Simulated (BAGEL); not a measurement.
# SiN2H5OF (SMILES N[Si](N)(O)F): a chain of runs

We compute the energy (HF/def2-SV(P)), then a single-point energy (NEVPT2(2,2)/def2-SV(P)), then the energy (CASPT2(2,2)/def2-SV(P)) of SiN2H5OF. 

Program for the calculation: BAGEL 1.2.2.

1 further run of the same task is left out (set aside as unsound or not needed).

### Step 1. The molecule

The species is SiN2H5OF (10 atoms), meant as a singlet with charge 0. As SMILES, `N[Si](N)(O)F`. The Si2–O4 distance was set to 4.585 Å, away from the relaxed value. At this shape a bond of the SMILES string is far longer than usual.

Bond lengths: N1–Si2 1.685 Å, Si2–N3 1.695 Å, Si2–F5 1.605 Å, N1–H6 1.004 Å, N1–H7 1.005 Å, N3–H8 1.005 Å, N3–H9 1.005 Å, O4–H10 0.958 Å. Angles: N1–Si2–N3 109.0°, N1–Si2–F5 116.8°, N3–Si2–F5 102.6°, Si2–N1–H6 122.0°, Si2–N1–H7 121.9°, Si2–N3–H8 121.3°, Si2–N3–H9 121.7°, H6–N1–H7 113.3°, H8–N3–H9 112.5°.

### Step 2. The energy at HF/def2-SV(P) (density fitting with svp-jkfit) (run 1)

job.json

```json
{ "bagel": [

{
  "title": "molecule",
  "basis": "def2-sv_p_.json",
  "df_basis": "svp-jkfit",
  "angstrom": "false",
  "geometry": [
    { "atom": "N", "xyz": [ -6.25405617,  2.42111333,  0.92869457 ] },
    { "atom": "Si", "xyz": [ -5.34849941, -0.58695271,  0.41185447 ] },
    { "atom": "N", "xyz": [ -6.39181720, -2.41753041,  2.82333398 ] },
    { "atom": "O", "xyz": [  3.15773235,  0.04270781, -1.10567876 ] },
    { "atom": "F", "xyz": [ -6.51502735, -1.96777559, -2.02267970 ] },
    { "atom": "H", "xyz": [ -7.97843126,  2.85140397,  1.59406713 ] },
    { "atom": "H", "xyz": [ -5.38024681,  3.88867464,  0.09853788 ] },
    { "atom": "H", "xyz": [ -6.86897305, -4.23544694,  2.54611116 ] },
    { "atom": "H", "xyz": [ -5.91976362, -2.05583683,  4.62745551 ] },
    { "atom": "H", "xyz": [  3.90946541, -1.27537616, -2.09173785 ] }
  ]
},
{ "title": "hf", "charge": 0 },
{ "title": "print", "file": "orbitals.molden", "orbitals": "true" }

]}
```

The basis set def2-SV(P) is read from a file made from the Basis Set Exchange's data (not shown).

Command:

```bash
$ BAGEL_NUM_THREADS=1 BAGEL job.json > job.out
```

Log:

```text
* using 1 threads per process

  ===============================================================
  ===============================================================

  *** Geometry ***

  { "atom" : "N", "xyz" : [     -6.254056,      2.421113,      0.928695 ] },
  { "atom" : "Si", "xyz" : [     -5.348499,     -0.586953,      0.411854 ] },
  { "atom" : "N", "xyz" : [     -6.391817,     -2.417530,      2.823334 ] },
[... 6 lines of this table left out ...]
  { "atom" : "H", "xyz" : [      3.909465,     -1.275376,     -2.091738 ] },

  Number of auxiliary basis functions:      526

  Since a DF basis is specified, we compute 2- and 3-index integrals:
    o Being stored without compression. Storage requirement is 0.030 GB

  Number of basis functions:       84
  Number of electrons      :       50

    * METHOD: MOLECULE                             0.24

  *** RHF ***

  === Nuclear Repulsion ===
   218.4145455684

      * DIIS with orbital gradients will be used.

  === RHF iteration (def2-sv_p_.json) ===
      0       -574.00294342          0.02775449           0.08
      1       -573.41468378          0.03173036           0.08
      2       -574.38773317          0.01268155           0.08
[... 25 lines of this table left out ...]
     28       -574.53220701          0.00000001           0.08
    * SCF iteration converged.

    * Permanent dipole moment:
           (    4.044901,     0.358691,    -1.367062) a.u.

    * METHOD: HF                                   2.57

    * METHOD: PRINT                                0.01

  ===============================================================
```

It took 3 s on 1 thread of Arm Neoverse V2, shared host; peak memory 0.14 GiB.

### Step 3. The energy at NEVPT2(2,2)/def2-SV(P) (density fitting with svp-jkfit) (run 2)

nevpt2.json

```json
{ "bagel": [

{
  "title": "molecule",
  "basis": "def2-sv_p_.json",
  "df_basis": "svp-jkfit",
  "angstrom": "false",
  "geometry": [
    { "atom": "N", "xyz": [    -6.25405617,     2.42111333,     0.92869457 ] },
    { "atom": "Si", "xyz": [    -5.34849941,    -0.58695271,     0.41185447 ] },
    { "atom": "N", "xyz": [    -6.39181720,    -2.41753041,     2.82333398 ] },
    { "atom": "O", "xyz": [     3.15773235,     0.04270781,    -1.10567876 ] },
    { "atom": "F", "xyz": [    -6.51502735,    -1.96777559,    -2.02267970 ] },
    { "atom": "H", "xyz": [    -7.97843126,     2.85140397,     1.59406713 ] },
    { "atom": "H", "xyz": [    -5.38024681,     3.88867464,     0.09853788 ] },
    { "atom": "H", "xyz": [    -6.86897305,    -4.23544694,     2.54611116 ] },
    { "atom": "H", "xyz": [    -5.91976362,    -2.05583683,     4.62745551 ] },
    { "atom": "H", "xyz": [     3.90946541,    -1.27537616,    -2.09173785 ] }
  ]
},

{
  "title": "hf",
  "charge": 0
},

{
  "title": "nevpt2",
  "nstate": 1,
  "nact": 2,
  "nclosed": 24,
  "charge": 0,
  "active": [25, 26],
  "maxiter": 200,
  "natocc": "true",
  "ncore": 9
},

{
  "title": "print",
  "file": "orbitals.molden",
  "orbitals": "true"
}

]}
```

The basis set def2-SV(P) is read from a file made from the Basis Set Exchange's data (not shown).

Command:

```bash
$ BAGEL_NUM_THREADS=1 BAGEL nevpt2.json > nevpt2.out
```

Log:

```text
* using 1 threads per process

  ===============================================================
  ===============================================================

  *** Geometry ***

  { "atom" : "N", "xyz" : [     -6.254056,      2.421113,      0.928695 ] },
  { "atom" : "Si", "xyz" : [     -5.348499,     -0.586953,      0.411854 ] },
  { "atom" : "N", "xyz" : [     -6.391817,     -2.417530,      2.823334 ] },
[... 6 lines of this table left out ...]
  { "atom" : "H", "xyz" : [      3.909465,     -1.275376,     -2.091738 ] },

[... 23 lines left out ...]
    * SCF iteration converged.
[... 1 line left out ...]
    * Permanent dipole moment:
[... 28 lines left out ...]
    * Second-order optimization converged. *
[... 9 lines left out ...]
     * ci vector, state   0, <S^2> = 0.0000
       2.     0.7274761478
       .2    -0.6861329714

  === DF-NEVPT2 calculation ===

    * 3-index integral transformation done
    * assembly done

      NEVPT2 correlation energy:   -0.7210929717      0.19

          (+0)     -0.6360920774
          (+0)'    -0.0103976999
          (+1)     -0.0214520359
          (+1)'    -0.0000000000
          (+2)     -0.0000067330
          (-1)     -0.0531322017
          (-1)'     0.0000000000
          (-2)     -0.0000122238

      NEVPT2 total energy:       -575.4289827533

    * METHOD: NEVPT2                               5.07

    * METHOD: PRINT                                0.01

  ===============================================================
```

Wall time 8.1 s (1 thread of Arm Neoverse V2, shared host); peak memory 0.14 GiB.

### Step 4. A single-point energy at CASPT2(2,2)/def2-SV(P) (density fitting with svp-jkfit) (run 3)

input.json

```json
{ "bagel": [

{
  "title": "molecule",
  "basis": "def2-sv_p_.json",
  "df_basis": "svp-jkfit",
  "geometry": [
    { "atom": "N", "xyz": [    -6.25405617,     2.42111333,     0.92869457 ] },
    { "atom": "Si", "xyz": [    -5.34849941,    -0.58695271,     0.41185447 ] },
    { "atom": "N", "xyz": [    -6.39181720,    -2.41753041,     2.82333398 ] },
    { "atom": "O", "xyz": [     3.15773235,     0.04270781,    -1.10567876 ] },
    { "atom": "F", "xyz": [    -6.51502735,    -1.96777559,    -2.02267970 ] },
    { "atom": "H", "xyz": [    -7.97843126,     2.85140397,     1.59406713 ] },
    { "atom": "H", "xyz": [    -5.38024681,     3.88867464,     0.09853788 ] },
    { "atom": "H", "xyz": [    -6.86897305,    -4.23544694,     2.54611116 ] },
    { "atom": "H", "xyz": [    -5.91976362,    -2.05583683,     4.62745551 ] },
    { "atom": "H", "xyz": [     3.90946541,    -1.27537616,    -2.09173785 ] }
  ]
},

{ "title": "hf" },

{ "title": "casscf", "nstate": 1, "nact": 2, "nclosed": 24, "active": [25, 26], "maxiter": 200, "natocc": "true" },

{ "title": "print", "file": "orbitals.molden", "orbitals": "true" },

{ "title": "smith", "method": "caspt2", "ms": "true", "xms": "true", "sssr": "true", "shift": 0.2, "shift_imag": "true", "ncore": 9 }

]}
```

The basis set def2-SV(P) is read from a file made from the Basis Set Exchange's data (not shown).

Command:

```bash
$ BAGEL_NUM_THREADS=1 BAGEL input.json > input.out
```

Log:

```text
* using 1 threads per process

  ===============================================================
  ===============================================================

  *** Geometry ***

  { "atom" : "N", "xyz" : [     -6.254056,      2.421113,      0.928695 ] },
  { "atom" : "Si", "xyz" : [     -5.348499,     -0.586953,      0.411854 ] },
  { "atom" : "N", "xyz" : [     -6.391817,     -2.417530,      2.823334 ] },
[... 6 lines of this table left out ...]
  { "atom" : "H", "xyz" : [      3.909465,     -1.275376,     -2.091738 ] },

[... 25 lines left out ...]
    * Permanent dipole moment:
[... 37 lines left out ...]
     * ci vector, state   0, <S^2> = 0.0000
[... 21 lines left out ...]
       #      aibj      arbs      arbi      airj      risj      airs      arst      rist         Etot      error   time
[... 7 lines left out ...]
      ------------------------------------------------------------------------------------------------------------------

    * CASPT2 energy : state  0     -575.4367320269
        w/o shift correction       -575.4341364022
        reference weight              0.8344562696

    * METHOD: SMITH                                0.66

  ===============================================================
```

It took 8.7 s on 1 thread of Arm Neoverse V2, shared host; peak memory 0.22 GiB.

### Step 5. Outcome

| quantity | value |
| --- | --- |
| run 1, HF/def2-SV(P): total energy | -574.53221 Eh |
| run 1, HF/def2-SV(P): dipole moment | 10.89 D |
| run 1, HF/def2-SV(P): HOMO energy | -6.24 eV |
| run 1, HF/def2-SV(P): LUMO energy | -2.09 eV |
| run 1, HF/def2-SV(P): HOMO–LUMO gap | 4.15 eV |
| run 2, NEVPT2(2,2)/def2-SV(P): total energy | -575.42898 Eh |
| run 3, CASPT2(2,2)/def2-SV(P): total energy | -575.43673 Eh |

What this shows: One bond (run 1, HF/def2-SV(P)) is far stretched, which a spin-restricted single reference describes badly; a broken-symmetry solution may lie lower.
